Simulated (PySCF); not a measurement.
# C₆H₁₀Se: a tour of settings, part 2 of 2

PySCF 2.14.0. Atoms count from 0. Earlier steps stand in the parts before.

## (5) Excited states and response: BP86/def2-SVPD

Job settings and geometry (Å):

```
{"job": {"kind": "uv", "xc": "BP86", "basis": "def2-SVPD", "nstates": 25, "ntriplets": 2, "tda": true, "grid": 1}, "charge": 0, "multiplicity": 1}
C     -2.847525     1.447854     0.237289
C     -2.548586     0.163634     0.098003
C     -1.206840    -0.396745     0.157054
C     -0.983844    -1.700324    -0.013613
Se     0.207309     0.863164     0.500751
C      1.800556    -0.288707     0.376994
C      3.050764     0.549255     0.565865
H     -2.078960     2.188376     0.410593
H     -3.860342     1.807104     0.181781
H     -3.331547    -0.564229    -0.077479
H     -1.803131    -2.373842    -0.205663
H     -0.006874    -2.146925     0.027730
H      1.786318    -0.756254    -0.609395
H      1.721320    -1.053901     1.151471
H      3.054482     1.017005     1.549258
H      3.936310    -0.077577     0.476293
H      3.103591     1.334144    -0.187381
```

With the program's defaults for keys left out, this is: TDA BP86/def2-SVPD, vertical, gas phase, core orbitals frozen in the response.

The program printed:

```text
final grid: 63136 points
cycle   1  E = -2635.8917701330  dE = -4.215e-01  |g| = 5.837e-01  |ddm| = 7.426e+00
cycle   2  E = -2635.7945701348  dE =  9.720e-02  |g| = 8.277e-01  |ddm| = 2.094e+00
cycle   3  E = -2635.9708137838  dE = -1.762e-01  |g| = 1.686e-01  |ddm| = 1.329e+00
cycle   4  E = -2635.9786947422  dE = -7.881e-03  |g| = 8.277e-02  |ddm| = 3.924e-01
cycle   5  E = -2635.9805915419  dE = -1.897e-03  |g| = 2.607e-02  |ddm| = 1.502e-01
cycle   6  E = -2635.9807830190  dE = -1.915e-04  |g| = 6.875e-03  |ddm| = 4.996e-02
cycle   7  E = -2635.9807921400  dE = -9.121e-06  |g| = 1.990e-03  |ddm| = 1.447e-02
cycle   8  E = -2635.9807931745  dE = -1.034e-06  |g| = 6.799e-04  |ddm| = 4.504e-03
cycle   9  E = -2635.9807932593  dE = -8.479e-08  |g| = 3.647e-04  |ddm| = 1.894e-03
cycle  10  E = -2635.9807932942  dE = -3.495e-08  |g| = 6.661e-05  |ddm| = 6.293e-04
cycle  11  E = -2635.9807932949  dE = -6.935e-10  |g| = 3.713e-05  |ddm| = 1.802e-04
cycle  12  E = -2635.9807932953  dE = -3.765e-10  |g| = 9.878e-06  |ddm| = 6.835e-05
converged SCF energy = -2635.9807932953

Static polarisability (au): isotropic 109.714, principal 72.889 118.769 137.485

Singlet excitations
state   eV       nm        f      main configurations
  1   3.5909    345.3   0.03767   H->L 0.87, H-1->L 0.09
  2   4.5678    271.4   0.00048   H->L+1 0.99
  3   5.2705    235.2   0.01093   H->L+2 0.91
  4   5.5072    225.1   0.00126   H->L+3 0.75, H-2->L 0.19
  5   5.5490    223.4   0.00052   H-2->L 0.42, H-1->L+1 0.39, H->L+3 0.17
  6   5.5727    222.5   0.00111   H-1->L+1 0.57, H-2->L 0.38
  7   5.7431    215.9   0.19414   H->L+4 0.62, H-1->L 0.27
  8   5.8115    213.3   0.01964   H->L+5 0.94
  9   6.0244    205.8   0.38584   H-1->L 0.40, H->L+7 0.22, H->L+4 0.20
 10   6.1612    201.2   0.02426   H->L+6 0.70, H-1->L+2 0.27
 11   6.2521    198.3   0.00976   H-1->L+2 0.66, H->L+6 0.19, H->L+8 0.08
 12   6.3430    195.5   0.00087   H-3->L 0.94
 13   6.4906    191.0   0.01605   H->L+7 0.66
 14   6.5593    189.0   0.00305   H->L+8 0.46, H-1->L+3 0.46
 15   6.6019    187.8   0.01335   H-1->L+3 0.51, H->L+8 0.32
 16   6.6811    185.6   0.01662   H->L+9 0.91
 17   6.7651    183.3   0.03640   H-4->L 0.44, H-1->L+4 0.34
 18   6.8719    180.4   0.00498   H->L+10 0.63, H-1->L+5 0.36
 19   6.8914    179.9   0.00006   H-1->L+5 0.63, H->L+10 0.34
 20   7.0876    174.9   0.02703   H-5->L 0.79, H-1->L+4 0.12
 21   7.2206    171.7   0.12373   H-2->L+1 0.68, H->L+11 0.09
 22   7.2473    171.1   0.00782   H-1->L+6 0.76, H->L+11 0.19
 23   7.2869    170.1   0.01166   H->L+11 0.71, H-1->L+6 0.21
 24   7.4779    165.8   0.02675   H-1->L+7 0.82
 25   7.4991    165.3   0.00236   H-6->L 0.76, H-7->L 0.13

Triplet excitations (Tamm-Dancoff, eV): 2.8682 3.6528
```

Wall time 32 s (1 thread of Intel Xeon 6975P-C, shared host); peak memory 0.87 GiB.

In short: HOMO -5.11 eV, LUMO -1.93 eV; lowest singlet 3.59 eV.

## (6) Indirect couplings: BP86/6-31G

Same as in step 5 but for these lines:

```diff
@@ -1,2 +1,2 @@
-{"job": {"kind": "uv", "xc": "BP86", "basis": "def2-SVPD", "nstates": 25, "ntriplets": 2, "tda": true, "grid": 1}, "charge": 0, "multiplicity": 1}
+{"job": {"kind": "j", "xc": "BP86", "basis": "6-31G"}, "charge": 0, "multiplicity": 1}
 C     -2.847525     1.447854     0.237289
```

With the program's defaults for keys left out, this is: BP86/6-31G indirect spin-spin coupling, non-relativistic, gas phase.

The program printed:

```text
coarse grid: 63136 points
cycle   1  E = -2635.9240356331  dE = -3.202e-01  |g| = 5.473e-01  |ddm| = 4.003e+00
cycle   2  E = -2635.8627629209  dE =  6.127e-02  |g| = 7.172e-01  |ddm| = 1.355e+00
cycle   3  E = -2636.0024314587  dE = -1.397e-01  |g| = 1.446e-01  |ddm| = 8.400e-01
cycle   4  E = -2636.0084640387  dE = -6.033e-03  |g| = 4.554e-02  |ddm| = 2.461e-01
cycle   5  E = -2636.0089580693  dE = -4.940e-04  |g| = 2.386e-02  |ddm| = 7.262e-02
cycle   6  E = -2636.0091115679  dE = -1.535e-04  |g| = 6.033e-03  |ddm| = 2.978e-02
cycle   7  E = -2636.0091210060  dE = -9.438e-06  |g| = 1.961e-03  |ddm| = 8.683e-03
final grid: 134048 points
cycle   8  E = -2636.0090341763  dE =  5.439e-06  |g| = 4.826e-03  |ddm| = 6.846e-03
cycle   9  E = -2636.0089924613  dE =  4.172e-05  |g| = 1.284e-02  |ddm| = 1.842e-02
cycle  10  E = -2636.0090405167  dE = -4.806e-05  |g| = 8.819e-04  |ddm| = 1.380e-02
cycle  11  E = -2636.0090407146  dE = -1.979e-07  |g| = 1.813e-04  |ddm| = 1.008e-03
cycle  12  E = -2636.0090407450  dE = -3.045e-08  |g| = 3.425e-05  |ddm| = 2.652e-04
cycle  13  E = -2636.0090407454  dE = -4.034e-10  |g| = 6.256e-06  |ddm| = 5.665e-05
converged SCF energy = -2636.0090407454

Indirect spin-spin couplings (Hz)
  i      j    bonds     total        FC       PSO       DSO        SD
  0 C    1 C    1     79.724    87.303    -7.780     0.201         -
  0 C    2 C    2     -2.760    -2.833     0.045     0.027         -
  0 C    3 C    3      8.219     7.801     0.501    -0.083         -
  0 C    5 C    4      1.140     1.271    -0.020    -0.111         -
  0 C    7 H    1    156.194   154.888     0.349     0.956         -
  0 C    8 H    1    159.218   158.105     0.347     0.765         -
  0 C    9 H    2     -3.136    -1.434    -1.273    -0.429         -
  0 C   10 H    4     -1.634    -1.606     0.231    -0.259         -
  0 C   11 H    4     -0.380    -0.208     0.199    -0.371         -
  0 C   12 H    5     -0.326    -0.096     0.064    -0.294         -
  0 C   13 H    5     -0.291    -0.043     0.069    -0.318         -
  0 C   15 H    6      0.163     0.341     0.070    -0.247         -
  1 C    2 C    1     62.700    64.697    -2.347     0.350         -
  1 C    3 C    2     -0.824    -0.847     0.017     0.007         -
  1 C    5 C    3      0.998     1.092     0.005    -0.099         -
  1 C    7 H    2     -4.624    -2.885    -1.466    -0.272         -
  1 C    8 H    2     -3.330    -1.560    -1.354    -0.417         -
  1 C    9 H    1    155.512   154.104     0.306     1.102         -
  1 C   10 H    3      8.154     8.133    -0.131     0.152         -
  1 C   11 H    3     10.821    11.130     0.078    -0.388         -
  1 C   12 H    4     -0.481    -0.309     0.054    -0.226         -
  1 C   13 H    4     -0.467    -0.275     0.059    -0.252         -
  1 C   15 H    5      0.715     0.903     0.082    -0.270         -
  2 C    3 C    1     80.058    86.830    -7.067     0.295         -
  2 C    5 C    2     -1.125    -0.996    -0.122    -0.007         -
  2 C    6 C    3      3.335     3.448    -0.010    -0.103         -
  2 C    7 H    3      9.771     9.739    -0.191     0.222         -
  2 C    8 H    3     13.053    13.299     0.077    -0.323         -
  2 C    9 H    2      6.769     7.052    -0.348     0.065         -
  2 C   10 H    2      0.376     1.896    -1.359    -0.161         -
  2 C   11 H    2     -5.928    -4.497    -1.315    -0.116         -
  2 C   12 H    3      0.691     0.713    -0.176     0.153         -
  2 C   13 H    3      0.286     0.355    -0.177     0.109         -
  2 C   14 H    4     -0.428    -0.059     0.044    -0.413         -
  2 C   15 H    4      1.913     2.167     0.051    -0.305         -
  2 C   16 H    4     -0.368    -0.007     0.040    -0.402         -
  3 C    5 C    3      3.532     3.593    -0.116     0.055         -
  3 C    7 H    4     -2.250    -2.104     0.185    -0.331         -
  3 C    8 H    4     -1.362    -1.251     0.205    -0.316         -
  3 C    9 H    3      4.823     4.887    -0.174     0.110         -
  3 C   10 H    1    159.901   158.560     0.459     0.882         -
  3 C   11 H    1    158.413   156.958     0.486     0.969         -
  3 C   12 H    4      0.562     0.403    -0.147     0.306         -
  3 C   13 H    4      0.561     0.418    -0.145     0.289         -
  3 C   14 H    5     -0.199     0.001     0.037    -0.237         -
  3 C   15 H    5     -0.312    -0.197     0.031    -0.147         -
  3 C   16 H    5     -0.178     0.018     0.040    -0.237         -
  5 C    6 C    1     40.874    40.980    -0.357     0.251         -
  5 C    7 H    5     -0.309     0.171     0.065    -0.546         -
  5 C   10 H    4      1.053     1.192     0.058    -0.196         -
  5 C   11 H    4      1.153     0.719    -0.169     0.603         -
  5 C   12 H    1    148.301   146.437     0.531     1.333         -
  5 C   13 H    1    148.537   146.673     0.536     1.328         -
  5 C   14 H    2     -5.310    -5.438     0.073     0.055         -
  5 C   15 H    2     -0.536    -0.752     0.217    -0.001         -
  5 C   16 H    2     -5.360    -5.495     0.077     0.058         -
  6 C    7 H    6     -0.156     0.049     0.046    -0.250         -
  6 C    8 H    6     -0.184    -0.013     0.072    -0.243         -
  6 C    9 H    5      0.586     0.775     0.095    -0.284         -
  6 C   12 H    2     -3.745    -3.844     0.147    -0.047         -
  6 C   13 H    2     -3.586    -3.685     0.148    -0.049         -
  6 C   14 H    1    137.702   135.786     1.056     0.860         -
  6 C   15 H    1    138.428   136.528     1.111     0.789         -
  6 C   16 H    1    137.799   135.885     1.050     0.863         -
  7 H    8 H    2     -5.303    -3.900     1.427    -2.830         -
  7 H    9 H    3     14.700    16.953     0.586    -2.839         -
  7 H   12 H    6     -1.178     0.006     0.255    -1.440         -
  7 H   13 H    6     -1.275     0.000     0.291    -1.567         -
  7 H   14 H    7     -0.599    -0.012     0.048    -0.635         -
  7 H   15 H    7     -0.804    -0.055     0.261    -1.011         -
  7 H   16 H    7     -0.528    -0.011     0.016    -0.533         -
  8 H    9 H    3     10.663    11.291    -0.183    -0.445         -
  8 H   10 H    5      0.439     0.942     0.301    -0.804         -
  8 H   11 H    5      0.573     1.463     0.462    -1.351         -
  8 H   12 H    6     -0.806    -0.016     0.310    -1.100         -
  8 H   13 H    6     -0.819     0.008     0.324    -1.150         -
  8 H   14 H    7     -0.594    -0.004     0.216    -0.806         -
  8 H   15 H    7     -0.596    -0.006     0.282    -0.872         -
  8 H   16 H    7     -0.568    -0.002     0.204    -0.769         -
  9 H   11 H    4     -1.408    -0.468     0.473    -1.412         -
  9 H   12 H    5     -0.443     0.093     0.289    -0.825         -
  9 H   13 H    5     -0.528     0.045     0.302    -0.874         -
  9 H   14 H    6     -0.727     0.009     0.315    -1.051         -
  9 H   16 H    6     -0.709     0.016     0.308    -1.032         -
 10 H   11 H    2     -6.739    -5.396     1.397    -2.740         -
 10 H   12 H    5     -0.516    -0.226     0.203    -0.494         -
 10 H   13 H    5     -0.548    -0.229     0.221    -0.540         -
 10 H   14 H    6     -0.653     0.072     0.342    -1.066         -
 10 H   15 H    6     -0.342     0.167     0.296    -0.804         -
 10 H   16 H    6     -0.641     0.081     0.338    -1.059         -
 11 H   12 H    5      1.286    -0.595    -0.978     2.859         -
 11 H   13 H    5      1.339    -0.616    -1.019     2.973         -
 11 H   14 H    6     -0.283     0.062     0.221    -0.566         -
 11 H   15 H    6      0.221     0.190     0.065    -0.034         -
 11 H   16 H    6     -0.323     0.054     0.235    -0.612         -
 12 H   13 H    2    -11.920   -11.547     0.802    -1.175         -
 12 H   14 H    3     12.963    14.447     0.937    -2.422         -
 12 H   15 H    3      3.535     3.568     0.057    -0.091         -
 12 H   16 H    3      3.794     3.694     0.022     0.078         -
 13 H   14 H    3      4.181     4.059     0.007     0.115         -
 13 H   15 H    3      3.053     3.118     0.083    -0.148         -
 13 H   16 H    3     12.792    14.276     0.940    -2.425         -
 14 H   15 H    2    -17.569   -16.387     1.071    -2.252         -
 14 H   16 H    2    -16.633   -15.667     1.008    -1.973         -
 15 H   16 H    2    -17.613   -16.438     1.066    -2.240         -
```

It took 14 s on 1 thread of Intel Xeon 6975P-C, shared host; peak memory 0.55 GiB.

The basis is not made for couplings: without tight functions at the nuclei these values are rough.

This run: J(C3,H10) 159.9 Hz, J(C0,H8) 159.2 Hz, J(C3,H11) 158.4 Hz (means over like pairs).

## (7) Run by run: spin-spin couplings

Couplings (Hz), each a mean over the pairs like the one named, with basis size and wall time:

| run | C3–H10 | C0–H8 | C3–H11 | C0–H7 | C1–H9 | C5–H12 | C6–H14 | functions | time |
| --- | --- | --- | --- | --- | --- | --- | --- | --- | --- |
| X3LYP/3-21G | 120.2 | 120.4 | 120.7 | 118.1 | 118.0 | 110.8 | 102.5 | 96 | 12 s |
| BP86/6-31G | 159.9 | 159.2 | 158.4 | 156.2 | 155.5 | 148.4 | 138.0 | 101 | 14 s |

## (8) Side by side: electronic excitations

Excitations and ground-state properties, with basis size and wall time:

| run | lowest singlet (eV) | brightest (eV) | f | gap (eV) | α (Å³) | μ (D) | functions | time |
| --- | --- | --- | --- | --- | --- | --- | --- | --- |
| PBE0/6-31G* in acetone | 4.67 | 4.67 | 0.075 | 5.43 | 17.49 | 2.00 | 136 | 15 s |
| BP86/def2-SVPD | 3.59 | 6.02 | 0.386 | 3.18 | 16.26 | 1.27 | 241 | 32 s |

## (9) Summary of results

This closing draws on all 2 parts.

| quantity | value |
| --- | --- |
| largest coupling of the table (X3LYP/3-21G) | 1J(C,H) C3–H11, 120.7 Hz |
| 13C shifts against TMS (CAM-B3LYP/cc-pVDZ) | 154.6, 138.4, 117.1, 114.1, 28.9, 13.0 ppm |
| 1H shifts against TMS (CAM-B3LYP/cc-pVDZ, means over atoms taken as alike) | 6.54, 5.56, 5.37, 5.30, 4.78, 2.64, 1.43 ppm |
| shieldings of Se (CAM-B3LYP/cc-pVDZ) | Se4 1638.0 ppm |
| lowest singlet (PBE0/6-31G*) | 4.67 eV (266 nm), f = 0.075 |
| lowest triplet | 3.12 eV |
| range of J(C3,H10), mean over like pairs | 120.2 to 159.9 Hz |
| range of the lowest singlet | 3.59 to 4.67 eV |

In words: Single values in the summary come from the first sound run of each kind (X3LYP/3-21G; CAM-B3LYP/cc-pVDZ; PBE0/6-31G*), which need not be the best level. The basis of X3LYP/3-21G has no polarisation functions, so its couplings are far from converged. Of the pairs tabulated at X3LYP/3-21G, C3–H11 couples most strongly (120.7 Hz; Fermi contact 119.2 Hz). Couplings across rotatable bonds belong to this one conformer; where others are populated, the observed values are averages. At CAM-B3LYP/cc-pVDZ: The largest span, 849 ppm, is at Se4, where the paramagnetic term is -1363 ppm. The lowest singlet, at 4.67 eV, is HOMO→LUMO 0.84, HOMO−1→LUMO 0.14 and is bright. The lowest triplet lies 1.54 eV below the lowest singlet. The coupling C3–H10, as a mean over pairs of its kind, runs from 120.2 Hz (X3LYP/3-21G) to 159.9 Hz (BP86/6-31G). The lowest singlet runs from 3.59 eV (BP86/def2-SVPD) to 4.67 eV (PBE0/6-31G* in acetone), while the orbital gap spans 3.18 to 5.43 eV. The lowest state need not be the same one in every run. The runs solved for a few states only, so the brightest column depends on that window. Spin-orbit coupling is left out, which matters for shieldings and couplings at and beside the heavy atoms. Couplings from bases without tight functions are rough.
